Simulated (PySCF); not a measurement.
# C2H5BrS2Si: NMR shifts at several levels of theory, part 2 of 2

PySCF 2.14.0. Atoms count from 0.

## 9. Nuclear shieldings: KT2/pcSseg-1

What the job is given:

```
{"job": {"kind": "nmr", "xc": "KT2", "basis": "pcSseg-1", "pop": false}, "charge": 0, "multiplicity": 1}
Br     3.251701    -0.711448     1.056392
Si     1.795947    -0.568732    -0.628038
S      0.474062     1.102033    -0.522420
C     -0.890259     0.134426     0.228257
C     -1.102603    -1.167394    -0.514388
S      0.413316    -2.199481    -0.532328
H      2.624877    -0.496988    -1.856717
H     -1.785381     0.771439     0.159974
H     -0.670266    -0.044275     1.291652
H     -1.421086    -0.980141    -1.550457
H     -1.870843    -1.777951    -0.014251
```

With the program's defaults for keys left out, this is: GIAO KT2/pcSseg-1 NMR shielding, non-relativistic, gas phase.

Standard output:

```text
coarse grid: 49096 points
cycle   1  E = -3758.9456564352  dE = -5.940e-01  |g| = 5.762e-01  |ddm| = 3.359e+00
cycle   2  E = -3758.9074483967  dE =  3.821e-02  |g| = 5.135e-01  |ddm| = 1.141e+00
cycle   3  E = -3758.9613934311  dE = -5.395e-02  |g| = 2.570e-01  |ddm| = 9.953e-01
cycle   4  E = -3758.9811387679  dE = -1.975e-02  |g| = 6.744e-02  |ddm| = 4.128e-01
cycle   5  E = -3758.9824695697  dE = -1.331e-03  |g| = 1.712e-02  |ddm| = 1.135e-01
cycle   6  E = -3758.9825487862  dE = -7.922e-05  |g| = 5.099e-03  |ddm| = 2.605e-02
cycle   7  E = -3758.9825546716  dE = -5.885e-06  |g| = 1.171e-03  |ddm| = 6.460e-03
final grid: 97768 points
cycle   8  E = -3758.9826081803  dE =  7.168e-07  |g| = 1.978e-03  |ddm| = 4.558e-03
cycle   9  E = -3758.9826053379  dE =  2.842e-06  |g| = 3.683e-03  |ddm| = 7.257e-03
cycle  10  E = -3758.9826093446  dE = -4.007e-06  |g| = 2.427e-04  |ddm| = 4.692e-03
cycle  11  E = -3758.9826093559  dE = -1.136e-08  |g| = 3.420e-05  |ddm| = 2.775e-04
cycle  12  E = -3758.9826093562  dE = -2.792e-10  |g| = 8.206e-06  |ddm| = 5.145e-05
converged SCF energy = -3758.9826093562

GIAO shielding tensors (ppm)
atom      isotropic    diamagn.    paramagn.     s11        s22        s33       span
  0 Br    2308.279    3128.034    -819.755   2062.809   2187.753   2674.275    611.467
  1 Si     310.977     878.741    -567.763    244.326    331.720    356.886    112.560
  2 S      536.274    1059.641    -523.367    455.408    538.259    615.154    159.746
  3 C      140.821     252.535    -111.714    107.244    151.618    163.601     56.357
  4 C      136.983     251.519    -114.536     98.134    151.201    161.614     63.480
  5 S      541.244    1058.544    -517.300    428.718    522.355    672.660    243.942
  6 H       24.327      25.672      -1.344     19.098     22.708     31.176     12.078
  7 H       28.002      30.332      -2.331     21.502     26.078     36.425     14.923
  8 H       28.395      31.206      -2.811     23.300     26.243     35.643     12.343
  9 H       28.513      30.034      -1.521     22.288     26.420     36.832     14.544
 10 H       27.799      29.171      -1.372     21.221     25.959     36.217     14.996
```

Wall time 21 s (1 thread of Arm Neoverse V2, shared host); peak memory 0.85 GiB.

In short: δ C3 44.3, Br0 268, Si1 50.1, S2 -20, H6 6.85, H8 3.08 ppm (means over like atoms).

## 10. Nuclear shieldings: KT3/pcSseg-1

The job, as its differences from that of step 9:

```diff
@@ -1,2 +1,2 @@
-{"job": {"kind": "nmr", "xc": "KT2", "basis": "pcSseg-1", "pop": false}, "charge": 0, "multiplicity": 1}
+{"job": {"kind": "nmr", "xc": "KT3", "basis": "pcSseg-1", "pop": false}, "charge": 0, "multiplicity": 1}
 Br     3.251701    -0.711448     1.056392
```

Method: GIAO KT3/pcSseg-1 NMR shielding, non-relativistic, gas phase.

Standard output:

```text
coarse grid: 49096 points
cycle   1  E = -3757.4051172125  dE = -6.160e-01  |g| = 5.716e-01  |ddm| = 3.371e+00
cycle   2  E = -3757.3661789368  dE =  3.894e-02  |g| = 5.205e-01  |ddm| = 1.201e+00
cycle   3  E = -3757.4254489797  dE = -5.927e-02  |g| = 2.497e-01  |ddm| = 9.948e-01
cycle   4  E = -3757.4439093445  dE = -1.846e-02  |g| = 6.876e-02  |ddm| = 3.998e-01
cycle   5  E = -3757.4453171753  dE = -1.408e-03  |g| = 1.576e-02  |ddm| = 1.130e-01
cycle   6  E = -3757.4453822575  dE = -6.508e-05  |g| = 5.370e-03  |ddm| = 2.344e-02
cycle   7  E = -3757.4453888402  dE = -6.583e-06  |g| = 1.221e-03  |ddm| = 6.506e-03
final grid: 97768 points
cycle   8  E = -3757.4454295403  dE =  8.171e-07  |g| = 2.156e-03  |ddm| = 5.230e-03
cycle   9  E = -3757.4454263176  dE =  3.223e-06  |g| = 3.987e-03  |ddm| = 7.697e-03
cycle  10  E = -3757.4454309128  dE = -4.595e-06  |g| = 2.305e-04  |ddm| = 4.897e-03
cycle  11  E = -3757.4454309254  dE = -1.261e-08  |g| = 4.914e-05  |ddm| = 2.916e-04
cycle  12  E = -3757.4454309260  dE = -5.430e-10  |g| = 1.065e-05  |ddm| = 6.896e-05
converged SCF energy = -3757.4454309260

GIAO shielding tensors (ppm)
atom      isotropic    diamagn.    paramagn.     s11        s22        s33       span
  0 Br    2341.843    3128.631    -786.788   2101.955   2217.930   2705.644    603.689
  1 Si     319.280     878.006    -558.726    255.621    339.123    363.094    107.473
  2 S      544.053    1059.676    -515.623    461.256    538.761    632.142    170.887
  3 C      140.256     251.684    -111.428    107.417    151.757    161.595     54.179
  4 C      136.781     250.542    -113.761     99.278    151.645    159.419     60.141
  5 S      547.931    1058.499    -510.569    438.997    522.333    682.463    243.466
  6 H       24.746      25.770      -1.024     19.555     23.168     31.516     11.961
  7 H       28.198      30.437      -2.239     21.795     26.252     36.548     14.753
  8 H       28.547      31.369      -2.822     23.635     26.351     35.654     12.019
  9 H       28.642      30.032      -1.390     22.588     26.520     36.818     14.230
 10 H       28.012      29.196      -1.185     21.554     26.143     36.338     14.784
```

Run time: 21 s. Hardware: 1 thread of Arm Neoverse V2, shared host; peak memory 0.97 GiB.

Key values: δ C3 43.8, Br0 205, Si1 46.2, S2 -30, H6 6.57, H8 3.04 ppm (means over like atoms).

## 11. Nuclear shieldings: B97-D/pcSseg-1

The job, as its differences from that of step 10:

```diff
@@ -1,2 +1,2 @@
-{"job": {"kind": "nmr", "xc": "KT3", "basis": "pcSseg-1", "pop": false}, "charge": 0, "multiplicity": 1}
+{"job": {"kind": "nmr", "xc": "B97-D", "basis": "pcSseg-1", "pop": false}, "charge": 0, "multiplicity": 1}
 Br     3.251701    -0.711448     1.056392
```

Level: GIAO B97-D/pcSseg-1 NMR shielding, non-relativistic, gas phase.

Standard output:

```text
coarse grid: 49096 points
cycle   1  E = -3740.2622626887  dE = -6.376e-01  |g| = 6.994e-01  |ddm| = 3.381e+00
cycle   2  E = -3740.2135290075  dE =  4.873e-02  |g| = 5.938e-01  |ddm| = 1.251e+00
cycle   3  E = -3740.2779971543  dE = -6.447e-02  |g| = 3.112e-01  |ddm| = 1.132e+00
cycle   4  E = -3740.3071215931  dE = -2.912e-02  |g| = 7.200e-02  |ddm| = 4.695e-01
cycle   5  E = -3740.3084569187  dE = -1.335e-03  |g| = 2.288e-02  |ddm| = 1.180e-01
cycle   6  E = -3740.3085915722  dE = -1.347e-04  |g| = 5.621e-03  |ddm| = 3.064e-02
cycle   7  E = -3740.3085993308  dE = -7.759e-06  |g| = 1.665e-03  |ddm| = 7.263e-03
final grid: 97768 points
cycle   8  E = -3740.3085931061  dE =  1.537e-06  |g| = 2.902e-03  |ddm| = 6.877e-03
cycle   9  E = -3740.3085872724  dE =  5.834e-06  |g| = 5.389e-03  |ddm| = 1.048e-02
cycle  10  E = -3740.3085956220  dE = -8.350e-06  |g| = 3.488e-04  |ddm| = 6.644e-03
cycle  11  E = -3740.3085956482  dE = -2.618e-08  |g| = 7.877e-05  |ddm| = 4.692e-04
cycle  12  E = -3740.3085956495  dE = -1.298e-09  |g| = 1.508e-05  |ddm| = 9.410e-05
cycle  13  E = -3740.3085956495  dE = -6.094e-11  |g| = 3.323e-06  |ddm| = 2.213e-05
converged SCF energy = -3740.3085956495

GIAO shielding tensors (ppm)
atom      isotropic    diamagn.    paramagn.     s11        s22        s33       span
  0 Br    2311.573    3126.663    -815.090   2056.948   2180.308   2697.464    640.516
  1 Si     293.683     876.987    -583.304    228.620    313.843    338.585    109.965
  2 S      518.804    1058.975    -540.171    431.529    512.580    612.302    180.773
  3 C      136.581     251.277    -114.696    103.737    148.173    157.833     54.096
  4 C      132.898     250.036    -117.138     95.107    147.871    155.715     60.607
  5 S      523.457    1057.754    -534.296    408.949    496.852    664.571    255.622
  6 H       24.777      25.995      -1.219     19.591     23.232     31.508     11.918
  7 H       28.307      30.383      -2.076     22.007     26.410     36.504     14.498
  8 H       28.607      31.412      -2.806     23.769     26.485     35.566     11.797
  9 H       28.687      30.009      -1.322     22.712     26.654     36.696     13.984
 10 H       28.129      29.156      -1.027     21.768     26.312     36.308     14.540
```

It took 22 s on 1 thread of Arm Neoverse V2, shared host; peak memory 0.95 GiB.

This run: δ C3 44.4, Br0 208, Si1 53.5, S2 -24, H6 6.63, H8 3.04 ppm (means over like atoms).

## 12. NMR shieldings: B3LYP/pcSseg-1

The job, as its differences from that of step 11:

```diff
@@ -1,2 +1,2 @@
-{"job": {"kind": "nmr", "xc": "B97-D", "basis": "pcSseg-1", "pop": false}, "charge": 0, "multiplicity": 1}
+{"job": {"kind": "nmr", "xc": "B3LYP", "basis": "pcSseg-1", "pop": false}, "charge": 0, "multiplicity": 1}
 Br     3.251701    -0.711448     1.056392
```

With the program's defaults for keys left out, this is: GIAO B3LYP/pcSseg-1 NMR shielding, non-relativistic, gas phase.

Standard output:

```text
coarse grid: 49096 points
cycle   1  E = -3739.0774187908  dE = -5.661e-01  |g| = 7.716e-01  |ddm| = 3.355e+00
cycle   2  E = -3739.0685797959  dE =  8.839e-03  |g| = 5.137e-01  |ddm| = 9.882e-01
cycle   3  E = -3739.1074514833  dE = -3.887e-02  |g| = 1.947e-01  |ddm| = 7.819e-01
cycle   4  E = -3739.1185077170  dE = -1.106e-02  |g| = 4.289e-02  |ddm| = 2.898e-01
cycle   5  E = -3739.1188759563  dE = -3.682e-04  |g| = 1.063e-02  |ddm| = 5.538e-02
cycle   6  E = -3739.1189032627  dE = -2.731e-05  |g| = 2.219e-03  |ddm| = 1.426e-02
cycle   7  E = -3739.1189042971  dE = -1.034e-06  |g| = 9.713e-04  |ddm| = 2.607e-03
final grid: 97768 points
cycle   8  E = -3739.1189284671  dE =  2.521e-07  |g| = 1.509e-03  |ddm| = 3.573e-03
cycle   9  E = -3739.1189276385  dE =  8.286e-07  |g| = 2.360e-03  |ddm| = 4.087e-03
cycle  10  E = -3739.1189290528  dE = -1.414e-06  |g| = 1.292e-04  |ddm| = 2.402e-03
cycle  11  E = -3739.1189290570  dE = -4.208e-09  |g| = 1.648e-05  |ddm| = 1.682e-04
cycle  12  E = -3739.1189290571  dE = -4.820e-11  |g| = 4.385e-06  |ddm| = 2.157e-05
converged SCF energy = -3739.1189290571

GIAO shielding tensors (ppm)
atom      isotropic    diamagn.    paramagn.     s11        s22        s33       span
  0 Br    2352.283    3124.452    -772.169   2102.232   2222.682   2731.934    629.702
  1 Si     282.623     875.779    -593.156    218.108    301.636    328.125    110.017
  2 S      525.025    1058.056    -533.031    432.717    518.681    623.679    190.962
  3 C      137.913     250.730    -112.817    105.607    148.518    159.615     54.007
  4 C      134.252     249.424    -115.172     97.069    147.871    157.817     60.748
  5 S      530.307    1056.856    -526.550    412.925    498.353    679.643    266.718
  6 H       24.904      25.884      -0.980     19.676     23.329     31.707     12.032
  7 H       28.410      30.350      -1.939     21.992     26.394     36.844     14.851
  8 H       28.705      31.288      -2.583     23.826     26.572     35.715     11.890
  9 H       28.779      29.940      -1.162     22.774     26.694     36.868     14.095
 10 H       28.251      29.169      -0.918     21.812     26.330     36.611     14.799
```

It took 18 s on 1 thread of Arm Neoverse V2, shared host; peak memory 0.97 GiB.

In short: δ C3 43.2, Br0 192, Si1 55.2, S2 -42, H6 6.48, H8 2.91 ppm (means over like atoms).

## 13. Comparing the runs: NMR shifts

Shifts (ppm), means over like atoms, with basis size and wall time:

| run | C3 | H6 | H8 | H7 | Br0 | Si1 | S2 | functions | time |
| --- | --- | --- | --- | --- | --- | --- | --- | --- | --- |
| HF/pcSseg-1 | 33.8 | 5.76 | 2.62 | 2.55 | 41 | 37.9 | -132 | 172 | 18 s |
| LDA/pcSseg-1 | 45.4 | 7.19 | 3.09 | 2.94 | 341 | 62.5 | -11 | 172 | 22 s |
| PBE/pcSseg-1 | 44.7 | 6.88 | 3.04 | 2.90 | 257 | 54.0 | -25 | 172 | 22 s |
| BLYP/pcSseg-1 | 45.8 | 6.72 | 3.01 | 2.88 | 239 | 56.3 | -12 | 172 | 23 s |
| BP86/pcSseg-1 | 44.9 | 6.87 | 3.04 | 2.90 | 254 | 55.7 | -23 | 172 | 22 s |
| OPBE/pcSseg-1 | 42.6 | 6.75 | 3.05 | 2.92 | 201 | 47.0 | -46 | 172 | 20 s |
| KT2/pcSseg-1 | 44.3 | 6.85 | 3.08 | 2.92 | 268 | 50.1 | -20 | 172 | 21 s |
| KT3/pcSseg-1 | 43.8 | 6.57 | 3.04 | 2.90 | 205 | 46.2 | -30 | 172 | 21 s |
| B97-D/pcSseg-1 | 44.4 | 6.63 | 3.04 | 2.91 | 208 | 53.5 | -24 | 172 | 22 s |
| B3LYP/pcSseg-1 | 43.2 | 6.48 | 2.91 | 2.79 | 192 | 55.2 | -42 | 172 | 18 s |

## 14. Outcome

The summary covers parts 1 to 2.

```
                                                             quantity                 value
                                                          point group                    C1
                                 rotational constants (main isotopes)  2.12, 0.80, 0.66 GHz
¹³C shifts against TMS (HF/pcSseg-1, means over atoms taken as alike)              33.8 ppm
 ¹H shifts against TMS (HF/pcSseg-1, means over atoms taken as alike)  5.76, 2.62, 2.55 ppm
                                ⁷⁹Br shifts against HBr (HF/pcSseg-1)                41 ppm
                                ²⁹Si shifts against TMS (HF/pcSseg-1)              37.9 ppm
³³S shifts against CS2 (HF/pcSseg-1, means over atoms taken as alike)              -132 ppm
                                            range of the shift of Br0         41 to 341 ppm
```

**Reading.** Single values in the summary come from the first run of each kind that ended normally (HF/pcSseg-1), which need not be the best level. The optimisation took 12 steps and gained 0.088 eV; among the close pairs (by a distance rule), S2–C3 changed most, from 1.784 to 1.833 Å. At HF/pcSseg-1: The largest span, 480 ppm, is at Br0, where the paramagnetic term is -533 ppm. In ppm, Br0 moves most: its shift spreads over 300 ppm, from 41 (HF/pcSseg-1) to 341 (LDA/pcSseg-1). Spin-orbit coupling is left out, which matters for shieldings and couplings at and beside the heavy atoms.
